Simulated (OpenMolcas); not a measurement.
**SiCl2OF (SMILES [O][Si](F)(Cl)Cl): a chain of runs**

We compute the energy (ROHF/ANO-R0), then a single-point energy (CASSCF(3,3)/ANO-R1), then an energy scan (CASPT2(3,3)/ANO-R1), then an energy scan (SC-NEVPT2(3,3)/ANO-R1), then an energy scan (MC-PDFT[tPBE](3,3)/ANO-R1) of SiCl2OF. 

The calculation is run with OpenMolcas 26.06.

## 1. Starting point

The species is SiCl2OF (5 atoms), meant as a doublet with charge 0. SMILES: `[O][Si](F)(Cl)Cl`. The coordinates come from a PBE0-D4/def2-TZVP relaxation.

Bond lengths: O1–Si2 1.643 Å, Si2–F3 1.574 Å, Si2–Cl4 2.012 Å, Si2–Cl5 2.011 Å. Angles: O1–Si2–F3 113.3°, O1–Si2–Cl4 105.6°, O1–Si2–Cl5 107.2°, F3–Si2–Cl4 108.3°, F3–Si2–Cl5 107.9°, Cl4–Si2–Cl5 114.8°.

## 2. The energy at ROHF/ANO-R0 (sfX2C) (run 1)

struct.xyz

```xyz
5

O      1.205200    -1.120900     0.351000
Si     0.002000    -0.037300     0.071900
F     -0.944500     0.175500     1.311100
Cl    -1.088600    -0.815800    -1.428500
Cl     0.875700     1.725000    -0.347000
```

step1.inp

```
* Cl2FOSi Hartree-Fock

&GATEWAY
 Coord=struct.xyz
 Basis=ANO-R0
 Group=NoSym

&SEWARD

&SCF
 UHF
 Spin=2
 PrOrbitals=0

&RASSCF
 FileOrb=$Project.UnaOrb
 Spin=2
 Nactel=1 0 0
 Inactive=32
 Ras2=1
 OutOrbitals=Canonical
 OrbListing=Nothing
```

Run with:

```bash
$ export MOLCAS_MEM=1860
$ pymolcas step1.inp > step1.log
```

Output (excerpt; [...] marks lines left out):

```text
--- Start Module: gateway ---
[...]
--- Stop Module: gateway /rc=_RC_ALL_IS_WELL_ ---
[...]
      Basis functions           37
[...]
--- Start Module: scf ---
[...]
       Convergence after  26 Iterations
[...]
::    Total SCF energy                              -1385.4776711199
[...]
      Total spin, S                                     0.5026324175
[...]
--- Stop Module: scf /rc=_RC_ALL_IS_WELL_ ---
[...]
--- Start Module: rasscf ---
[...]
      Number of active orbitals                  1
[...]
      Spin quantum number                      0.5
[...]
      Active orbitals                            1
[...]
      Number of CSFs                             1
[...]
      Number of root(s) required                 1
[...]
      Convergence after  9 iterations
[...]
      printout of CI-coefficients larger than  0.05 for root  1
      energy=   -1385.476500
      conf/sym  1     Coeff  Weight
             1  u   1.00000 1.00000
      Natural orbitals and occupation numbers for root  1
      sym 1:   1.000000
      ************************************************************************************************************************
      *                                                    Final results                                                     *
[...]
::    RASSCF root number  1 Total energy:  -1385.47649966
[...]
      Total electronic charge=   65.000000
      Total            charge=   -0.000000
[...]
      Dipole Moment (debye):
      Origin of the operator (angstrom)=   -0.0456    0.1216   -0.2224
                   X=  1.2063E-01               Y= -3.9082E-01               Z=  8.9264E-01           Total=  9.8188E-01
      Quadrupole Moment (debye*angstrom):
[...]
--- Stop Module: rasscf /rc=_RC_ALL_IS_WELL_ ---
[...]
```

Run time: 4.5 s. Hardware: 1 thread of Intel Xeon 6975P-C (Granite Rapids), shared host; peak memory 0.38 GiB.

## 3. A single-point energy at CASSCF(3,3)/ANO-R1 (sfX2C, RICD fitting) (run 2)

struct.xyz is that of step 2.

step2.input

```
&GATEWAY
Coord = struct.xyz
Basis = ANO-R0
Group = NoSym
&SEWARD
&RASSCF
FileOrb = $CurrDir/step1.RasOrb
Alter = 2
1 22 32
1 34 36
Spin = 2
Nactel = 3 0 0
Inactive = 31
Ras2 = 3
OrbListing = Nothing
>>> COPY $Project.RunFile RUNFIL1
>>> COPY $Project.RasOrb INPORB
&GATEWAY
Coord = struct.xyz
Basis = ANO-R1
Group = NoSym
RICD
&SEWARD
>>> COPY $Project.RunFile RUNFIL2
&EXPBAS
&RASSCF
FileOrb = $Project.ExpOrb
Spin = 2
Nactel = 3 0 0
Inactive = 31
Ras2 = 3
OrbListing = Nothing
```

Run with:

```bash
$ export MOLCAS_MEM=1860
$ pymolcas step2.input > step2.log
```

Output (excerpt; [...] marks lines left out):

```text
--- Start Module: gateway ---
[...]
      Basis functions           37
[...]
      Number of active orbitals                  3
[...]
      Spin quantum number                      0.5
[...]
      Active orbitals                            3
[...]
      Number of CSFs                             8
[...]
      Number of root(s) required                 1
[...]
      Convergence after 45 iterations
[...]
      printout of CI-coefficients larger than  0.05 for root  1
      energy=   -1385.495131
      conf/sym  111     Coeff  Weight
             1  2u0   0.99462 0.98928
             8  0u2   0.10324 0.01066
      Natural orbitals and occupation numbers for root  1
      sym 1:   1.978617   1.000001   0.021382
      ************************************************************************************************************************
      *                                                    Final results                                                     *
[...]
::    RASSCF root number  1 Total energy:  -1385.49513101
[...]
      Basis functions           82
[...]
      Convergence after 26 iterations
[...]
::    RASSCF root number  1 Total energy:  -1386.07286138
[...]
      Total electronic charge=   65.000000
      Total            charge=   -0.000000
[...]
```

Run time: 13 s. Hardware: 1 thread of Intel Xeon 6975P-C (Granite Rapids), shared host; peak memory 0.38 GiB.

(Part 1 of 4 ends here.)
